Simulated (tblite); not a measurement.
**GeSiH4ClF (SMILES F[SiH2][GeH2][Cl]): GFN2-xTB**

What is the vertical ionisation energy of GeSiH4ClF at GFN2-xTB? The job is set up through a Python script.

The results are computed with tblite 0.8.0.

6 further runs of the same task are left out: 6 set aside as unsound or not needed.

## (1) Starting point

The species is GeSiH4ClF (8 atoms), meant as a singlet with charge 0. SMILES: `F[SiH2][GeH2][Cl]`. The shape comes from a force field and isn't a relaxed structure. This is one conformer, not always the lowest.

Bond lengths: F1–Si2 1.631 Å, Si2–Ge3 2.302 Å, Ge3–Cl4 2.120 Å, Si2–H5 1.484 Å, Si2–H6 1.479 Å, Ge3–H7 1.610 Å, Ge3–H8 1.521 Å. Some angles: F1–Si2–Ge3 107.4°, Si2–Ge3–Cl4 110.9°, F1–Si2–H5 110.5°, F1–Si2–H6 109.8°, Ge3–Si2–H5 109.0°, Ge3–Si2–H6 110.6°, Si2–Ge3–H7 108.5°, Si2–Ge3–H8 110.0°, Cl4–Ge3–H7 107.5°, Cl4–Ge3–H8 112.9°.

## (2) The charge distribution at GFN2-xTB

job.py reads:

```python
import json
import numpy as np
from tblite.interface import Calculator

symbols = ["F", "Si", "Ge", "Cl", "H", "H", "H", "H"]
numbers = np.array([9, 14, 32, 17, 1, 1, 1, 1])
positions = np.array([  # bohr
    [-3.583488, 2.312458, 0.061416],
    [-0.507014, 2.163358, 0.178012],
    [0.597909, -2.041093, 0.035338],
    [-0.548021, -3.703674, -3.423995],
    [0.625499, 3.481442, -2.022385],
    [0.409504, 3.342737, 2.540170],
    [3.629408, -2.251042, 0.191618],
    [-0.449377, -3.411901, 2.334190],
])

xtb = Calculator("GFN2-xTB", numbers, positions, charge=0, uhf=0)
xtb.set("verbosity", 0)
xtb.add("bond-orders")
xtb.add("molecular-multipoles")
sp = xtb.singlepoint()

thr = 0.3
print(f"total energy: {sp.get('energy') * 27.211386:.8f} eV")
eps = np.atleast_2d(sp.get("orbital-energies")) * 27.211386
occ = np.atleast_2d(sp.get("orbital-occupations"))
filled = occ.sum(axis=0) if eps.shape[0] == 1 else occ[0]
homo = np.nonzero(filled > 0.5)[0].max()
print("  MO   occupation   energy/eV")
for i in range(max(0, homo - 4), min(eps.shape[1], homo + 5)):
    print(f"{i + 1:4d} {filled[i]:10.4f} {eps[0, i]:12.4f}")
mu = sp.get("dipole") * 2.541746
print(f"Dipole moment: {np.linalg.norm(mu):.4f} D, components " + " ".join(f"{c:.4f}" for c in mu))
q = sp.get("charges")
print("atom     charge    atomic energy/Eh")
for i, (s, e) in enumerate(zip(symbols, sp.get("energies"))):
    print(f"{s:<2}{i + 1:<3} {q[i]:9.4f} {e:14.6f}")
bo = sp.get("bond-orders")
bo = bo[..., 0] if bo.ndim == 3 else bo
print("Bond orders above {}:".format(thr))
for i in range(len(symbols)):
    for k in range(i):
        if bo[i, k] > thr:
            print(f"  {symbols[k]}{k + 1}-{symbols[i]}{i + 1}  {bo[i, k]:.3f}")
print("traceless quadrupole (xx xy yy xz yz zz, e bohr^2):", np.round(sp.get("quadrupole"), 4))
out = {k: np.asarray(sp.get(k)).tolist() for k in ("energy", "gradient", "charges", "dipole", "orbital-energies", "orbital-occupations", "bond-orders", "energies", "quadrupole")}
out.update(symbols=symbols, positions=(positions * 0.529177210903).tolist())
json.dump(out, open("results.json", "w"))
```

Command:

```sh
$ python job.py
```

Log:

```text
total energy: -410.68123465 eV
  MO   occupation   energy/eV
   9     2.0000     -12.4450
  10     2.0000     -12.3163
  11     2.0000     -12.0827
  12     2.0000     -11.6497
  13     2.0000     -10.8001
  14     0.0000      -6.1076
  15     0.0000      -5.7459
  16     0.0000      -5.2132
  17     0.0000      -3.5522
Dipole moment: 1.9299 D, components 1.1688 1.0997 1.0719
atom     charge    atomic energy/Eh
F 1     -0.2579      -4.754929
Si2      0.5209      -1.748779
Ge3      0.1257      -2.031939
Cl4     -0.1567      -4.606403
H 5     -0.0701      -0.496537
H 6     -0.0675      -0.495948
H 7     -0.0676      -0.485346
H 8     -0.0268      -0.472377
Bond orders above 0.3:
  F1-Si2  1.132
  Si2-Ge3  0.709
  Ge3-Cl4  1.233
  Si2-H5  0.875
  Si2-H6  0.877
  Ge3-H7  0.839
  Ge3-H8  0.835
traceless quadrupole (xx xy yy xz yz zz, e bohr^2): [-2.2382  5.9165  0.9917 -1.5389 -4.0293  1.2465]
```

Wall time 0.18 s (1 thread of Intel Xeon 6975P-C (Granite Rapids), shared host).

Atomic charges (e):

```
atom  Mulliken
  F1    -0.258
 Si2    +0.521
 Ge3    +0.126
 Cl4    -0.157
  H5    -0.070
  H6    -0.068
  H7    -0.068
  H8    -0.027
```

## (3) The doublet cation: energy and gradient at GFN2-xTB

run.py reads:

```python
import json
import numpy as np
from tblite.interface import Calculator

symbols = ["F", "Si", "Ge", "Cl", "H", "H", "H", "H"]
numbers = np.array([9, 14, 32, 17, 1, 1, 1, 1])
positions = np.array([  # bohr
    [-3.583488, 2.312458, 0.061416],
    [-0.507014, 2.163358, 0.178012],
    [0.597909, -2.041093, 0.035338],
    [-0.548021, -3.703674, -3.423995],
    [0.625499, 3.481442, -2.022385],
    [0.409504, 3.342737, 2.540170],
    [3.629408, -2.251042, 0.191618],
    [-0.449377, -3.411901, 2.334190],
])

calculator = Calculator("GFN2-xTB", numbers, positions, charge=1, uhf=1)
calculator.set("verbosity", 0)
result = calculator.singlepoint()

print(f"Total energy: {result.get('energy') * 627.5095:.8f} kcal/mol")
eps = np.atleast_2d(result.get("orbital-energies")) * 27.211386
occ = np.atleast_2d(result.get("orbital-occupations"))
filled = occ.sum(axis=0) if eps.shape[0] == 1 else occ[0]
homo = np.nonzero(filled > 0.5)[0].max()
print(f"HOMO {eps[0, homo]:.4f} eV")
if homo + 1 < eps.shape[1]:
    print(f"LUMO {eps[0, homo + 1]:.4f} eV, gap {eps[0, homo + 1] - eps[0, homo]:.4f} eV")
mu = result.get("dipole") * 2.541746
print(f"|mu|: {np.linalg.norm(mu):.4f} D, components " + " ".join(f"{c:.4f}" for c in mu))
q = result.get("charges")
g = result.get("gradient")
print("atom     charge      dE/dx        dE/dy        dE/dz   (Eh/bohr)")
for i, s in enumerate(symbols):
    print(f"{s:<2}{i + 1:<3} {q[i]:9.4f} {g[i, 0]:12.7f} {g[i, 1]:12.7f} {g[i, 2]:12.7f}")
print(f"gradient norm {np.linalg.norm(g):.6f} Eh/bohr")
out = {k: np.asarray(result.get(k)).tolist() for k in ("energy", "gradient", "charges", "dipole", "orbital-energies", "orbital-occupations")}
out.update(symbols=symbols, positions=(positions * 0.529177210903).tolist())
json.dump(out, open("results.json", "w"))
```

Command:

```sh
$ python run.py
```

Log:

```text
Total energy: -9159.57871816 kcal/mol
HOMO -16.1904 eV
LUMO -11.7928 eV, gap 4.3976 eV
|mu|: 1.7565 D, components 1.3101 -0.9467 -0.6874
atom     charge      dE/dx        dE/dy        dE/dz   (Eh/bohr)
F 1     -0.1683   -0.0284850    0.0048885   -0.0010780
Si2      0.6085    0.0238588   -0.0538945    0.0007315
Ge3      0.1643   -0.0228235    0.0439125    0.0121491
Cl4      0.0879   -0.0019336   -0.0054817   -0.0117940
H 5      0.0589    0.0055937    0.0076564   -0.0008813
H 6      0.0682    0.0048629    0.0080321    0.0002858
H 7      0.0750    0.0148639   -0.0052818    0.0012655
H 8      0.1056    0.0040628    0.0001683   -0.0006786
gradient norm 0.086758 Eh/bohr
```

It took 0.1 s on 1 thread of Intel Xeon 6975P-C (Granite Rapids), shared host.

## (4) What came out

Level: GFN2-xTB.

```
                                             quantity         value
                      singlet GeSiH4ClF: total energy  -15.09226 Eh
                     singlet GeSiH4ClF: dipole moment        1.93 D
                       singlet GeSiH4ClF: HOMO energy     -10.80 eV
                       singlet GeSiH4ClF: LUMO energy      -6.11 eV
                     singlet GeSiH4ClF: HOMO–LUMO gap       4.69 eV
          singlet GeSiH4ClF: largest force on an atom    0.895 eV/Å
                         doublet cation: total energy  -14.59672 Eh
doublet cation: HOMO energy (as the program lists it)     -16.19 eV
doublet cation: LUMO energy (as the program lists it)     -11.79 eV
             doublet cation: largest force on an atom    3.031 eV/Å
   vertical ionisation energy (to the doublet cation)     13.484 eV
```

**Reading.** The vertical ionisation energy comes to 13.48 eV (311 kcal/mol). The largest force (singlet GeSiH4ClF) is 0.89 eV/Å: the shape isn't a stationary point for this species at this level. No empirical shift is applied, and without it xTB methods put this difference several eV too high. Mulliken charges (singlet GeSiH4ClF) run from -0.26 on F1 to +0.52 on Si2.
